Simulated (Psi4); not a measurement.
# A workflow on C3H2F4 (SMILES F/C=C/C(F)(F)F)

Wanted: a structure relaxation (singlet C3H2F4, PBE0/def2-SVPD), then the energy (doublet [C3H2F4]+, UPBE0/def2-SVPD), then a geometry optimisation (doublet [C3H2F4]+, UPBE0/def2-SVPD), then a single-point energy (doublet [C3H2F4]−, UPBE0/def2-SVPD), then a structure relaxation (doublet [C3H2F4]−, UPBE0/def2-SVPD) of C3H2F4. 

The results are computed with Psi4 1.11.

## Step 1: Starting point

C3H2F4 has 9 atoms, charge 0, and is taken as a singlet. SMILES: `F/C=C/C(F)(F)F`. The coordinates come from a PBE0-D4/def2-TZVP relaxation. The run starts from this shape.

Bond lengths: F1–C2 1.325 Å, C2–C3 1.319 Å, C3–C4 1.485 Å, C4–F5 1.341 Å, C4–F6 1.341 Å, C4–F7 1.339 Å, C2–H8 1.083 Å, C3–H9 1.082 Å. Some angles: F1–C2–C3 121.5°, C2–C3–C4 121.6°, C3–C4–F5 111.3°, C3–C4–F6 111.3°, C3–C4–F7 112.7°, F5–C4–F6 106.6°, F5–C4–F7 107.3°, F6–C4–F7 107.3°, F1–C2–H8 113.1°, C3–C2–H8 125.3°.

## Step 2: A structure relaxation at PBE0/def2-SVPD (density fitting) (run 1)

Input file c3h2f4.py:

```python
import psi4

psi4.set_memory('1600 MB')
psi4.set_num_threads(1)
psi4.core.set_output_file('psi4.out', False)

m = psi4.geometry("""
0 1
F      1.11548643    -3.89064373     2.68180483
C      1.04411148    -2.18599739     0.84797680
C     -0.46366320    -0.20554551     0.96684058
C     -0.54613085     1.70627151    -1.08627127
F     -2.87104200     1.89023635    -2.07733813
F      0.05824136     4.01005553    -0.22111685
F      1.04123909     1.17323646    -2.98255474
H      2.32500564    -2.60802992    -0.69224447
H     -1.70328575     0.11041670     2.56288436
units au
symmetry c1
""")

options = {'basis': 'def2-SVPD'}
psi4.set_options(options)

E = psi4.optimize('PBE0')
print('E =', round(E, 9))
m.save_xyz_file('final.xyz', False)
for k, v in sorted(psi4.core.scalar_variables().items()):
    print(f'{k:45s} {v:18.10f}')
```

On the command line:

```bash
$ python c3h2f4.py
```

psi4.out:

```text
[...]
  Running in c1 symmetry.
[...]
  Nuclear repulsion =  319.650743763440403
[...]
  Multiplicity = 1
[...]
  Nalpha       = 28
  Nbeta        = 28
[...]
    Number of basis functions: 168
[...]
   @DF-RKS iter   1:  -513.83966094989967   -7.60163e-02   3.77738e-03 DIIS/ADIIS
[...]
   @DF-RKS iter   7:  -514.00591347601596   -9.09495e-12   8.39161e-09 DIIS
[...]
  @DF-RKS Final Energy:  -514.00591347601596
   => Energetics <=
    Nuclear Repulsion Energy =            319.0013545450079278
    One-Electron Energy =               -1344.7007399696826724
    Two-Electron Energy =                 555.8593213699231228
    DFT Exchange-Correlation Energy =     -44.1658494212642978
    Empirical Dispersion Energy =           0.0000000000000000
    VV10 Nonlocal Energy =                  0.0000000000000000
    Total Energy =                       -514.0059134760159623
[...]
 Multipole Moments:
 ------------------------------------------------------------------------------------
     Multipole            Electronic (a.u.)      Nuclear  (a.u.)        Total (a.u.)
 ------------------------------------------------------------------------------------
 L = 1.  Multiply by 2.5417464519 to convert [e a0] to [Debye]
 Dipole X            :         -0.3985782            0.5365051            0.1379269
 Dipole Y            :          2.0028829           -2.3967932           -0.3939103
 Dipole Z            :         -1.6580060            1.8901347            0.2321287
 Magnitude           :                                                    0.4775698
[...]
  -Total Gradient:
     Atom            X                  Y                   Z
    ------   -----------------  -----------------  -----------------
       1        0.000031519530    -0.000080026699     0.000040110620
       2       -0.000061669677     0.000223460837    -0.000156337106
       3        0.000052110898    -0.000090488828     0.000020965693
       4       -0.000022033314     0.000055684784    -0.000026532212
       5       -0.000072227018    -0.000014632441     0.000122093212
       6       -0.000067615751    -0.000012497501     0.000125282367
       7        0.000033160485    -0.000048735417     0.000003020096
       8        0.000025145211    -0.000086444159     0.000059152313
       9       -0.000090043512     0.000036332490     0.000102260469
[...]
```

The script printed:

```text
Some dependencies such as QCElemental have not yet finished migration to pydantic v2. If issues are encountered please downgrade pydantic or upgrade QCElemental as appropriate
	Unable to completely converge to displaced geometry.
	RMS(dx):  2.008e-06 	Max(dx):  5.489e-06 	RMS(dq):  2.715e-06
	Previous geometry is closer to target in internal coordinates, so using that one.

	Best geometry has RMS(Delta(q)) = 2.01e-06

	Unable to completely converge to displaced geometry.
	RMS(dx):  3.056e-06 	Max(dx):  8.678e-06 	RMS(dq):  2.839e-06
	Previous geometry is closer to target in internal coordinates, so using that one.

	Best geometry has RMS(Delta(q)) = 2.82e-06

	Unable to completely converge to displaced geometry.
	RMS(dx):  2.541e-06 	Max(dx):  6.740e-06 	RMS(dq):  2.786e-06
	Previous geometry is closer to target in internal coordinates, so using that one.

	Best geometry has RMS(Delta(q)) = 2.74e-06

Optimizer: Optimization complete!
E = -514.005913476
CURRENT ENERGY                                   -514.0059134760
CURRENT REFERENCE ENERGY                         -514.0059134760
DD SOLVATION ENERGY                                 0.0000000000
DFT FUNCTIONAL TOTAL ENERGY                      -514.0059134760
DFT TOTAL ENERGY                                 -514.0059134760
DFT VV10 ENERGY                                     0.0000000000
DFT XC ENERGY                                     -44.1658494213
GRID ELECTRONS ALPHA                               28.0000010924
GRID ELECTRONS BETA                                28.0000010924
GRID ELECTRONS TOTAL                               56.0000021848
NUCLEAR REPULSION ENERGY                          319.0013545450
ONE-ELECTRON ENERGY                             -1344.7007399697
OPTIMIZATION ITERATIONS                             3.0000000000
PCM POLARIZATION ENERGY                             0.0000000000
PE ENERGY                                           0.0000000000
SCF ITERATION ENERGY                             -514.0059134760
SCF ITERATIONS                                      7.0000000000
SCF TOTAL ENERGY                                 -514.0059134760
TWO-ELECTRON ENERGY                               555.8593213699
XC GRID RADIAL POINTS                              75.0000000000
XC GRID SPHERICAL POINTS                          302.0000000000
XC GRID TOTAL POINTS                           194403.0000000000
```

Wall time 89 s (1 thread of AMD EPYC 7R43 (Zen 3), shared host); peak memory 1.3 GiB.

Step by step:

```csv
step,energy from the first frame kept (eV),largest force (eV/Å)
0,0.0000,0.4455
1,-0.0050,0.0336
2,-0.0051,0.0144
```

After the run. Bond lengths: F1–C2 1.326 Å, C2–C3 1.327 Å, C3–C4 1.489 Å, C4–F5 1.342 Å, C4–F6 1.342 Å, C4–F7 1.339 Å, C2–H8 1.091 Å, C3–H9 1.091 Å. Some angles: F1–C2–C3 121.5°, C2–C3–C4 121.6°, C3–C4–F5 111.3°, C3–C4–F6 111.3°, C3–C4–F7 112.6°, F5–C4–F6 106.6°, F5–C4–F7 107.4°, F6–C4–F7 107.4°, F1–C2–H8 113.3°, C3–C2–H8 125.2°.

## Step 3: The doublet cation: the energy at UPBE0/def2-SVPD (density fitting) (run 2)

Input file calc.in:

```
memory 1600 mb

molecule system {
  1 2
  F
  C 1 r2
  C 2 r3 1 a3
  C 3 r4 2 a4 1 d4
  F 4 r5 3 a5 2 d5
  F 4 r6 5 a6 3 d6
  F 4 r7 6 a7 5 d7
  H 2 r8 1 a8 3 d8
  H 3 r9 2 a9 8 d9

  r2 = 1.325622
  r3 = 1.32731
  a3 = 121.52186
  r4 = 1.4894
  a4 = 121.63872
  d4 = -179.99882
  r5 = 1.341888
  a5 = 111.285
  d5 = 120.60244
  r6 = 1.341885
  a6 = 106.63592
  d6 = -121.53373
  r7 = 1.339153
  a7 = 107.36985
  d7 = 114.8299
  r8 = 1.091007
  a8 = 113.2691
  d8 = -179.99974
  r9 = 1.090784
  a9 = 121.7057
  d9 = -179.99931
  symmetry c1
}

set globals {
  basis     def2-SVPD
  reference uks
}

result, w = energy("pbe0", return_wfn=True)
```

On the command line:

```bash
$ psi4 calc.in calc.out -n 1
```

calc.out:

```text
[...]
  Running in c1 symmetry.
[...]
  Nuclear repulsion =  319.001328233650327
[...]
  Multiplicity = 2
[...]
  Nalpha       = 28
  Nbeta        = 27
[...]
    Number of basis functions: 168
[...]
   @DF-UKS iter   1:  -513.50993383695663    2.29723e-01   2.90381e-03 DIIS/ADIIS
[...]
   @DF-UKS iter  10:  -513.59684463105759   -2.48442e-08   8.17268e-07 DIIS
[...]
   @S^2 Observed:                7.528711621E-01
[...]
    Orbital Energies [Eh]
    ---------------------
    Alpha Occupied:
       1A    -25.130704     2A    -25.036860     3A    -25.034153
       4A    -25.034122     5A    -10.731818     6A    -10.688705
       7A    -10.615159     8A     -1.573048     9A     -1.558277
      10A     -1.463364    11A     -1.458601    12A     -1.171516
      13A     -0.995108    14A     -0.919480    15A     -0.878967
      16A     -0.866919    17A     -0.838540    18A     -0.827457
      19A     -0.815336    20A     -0.779844    21A     -0.707225
      22A     -0.706841    23A     -0.703585    24A     -0.675913
      25A     -0.664981    26A     -0.659528    27A     -0.642506
      28A     -0.637177
    Alpha Virtual:
[...]
  @DF-UKS Final Energy:  -513.59684463105759
   => Energetics <=
    Nuclear Repulsion Energy =            319.0013282336503266
    One-Electron Energy =               -1331.1013921125318120
    Two-Electron Energy =                 542.3873651030614838
    DFT Exchange-Correlation Energy =     -43.8841458552375556
    Empirical Dispersion Energy =           0.0000000000000000
    VV10 Nonlocal Energy =                  0.0000000000000000
    Total Energy =                       -513.5968446310574791
[...]
 Multipole Moments:
 ------------------------------------------------------------------------------------
     Multipole            Electronic (a.u.)      Nuclear  (a.u.)        Total (a.u.)
 ------------------------------------------------------------------------------------
 L = 1.  Multiply by 2.5417464519 to convert [e a0] to [Debye]
 Dipole X            :         -0.0000327            0.0000745            0.0000419
 Dipole Y            :         -0.1449163            0.6536262            0.5087099
 Dipole Z            :          0.9637985           -3.0294942           -2.0656956
 Magnitude           :                                                    2.1274126
[...]
```

It took 42 s on 1 thread of AMD EPYC 7R43 (Zen 3), shared host; peak memory 1.2 GiB.

(Continued in part 2 of 2.)
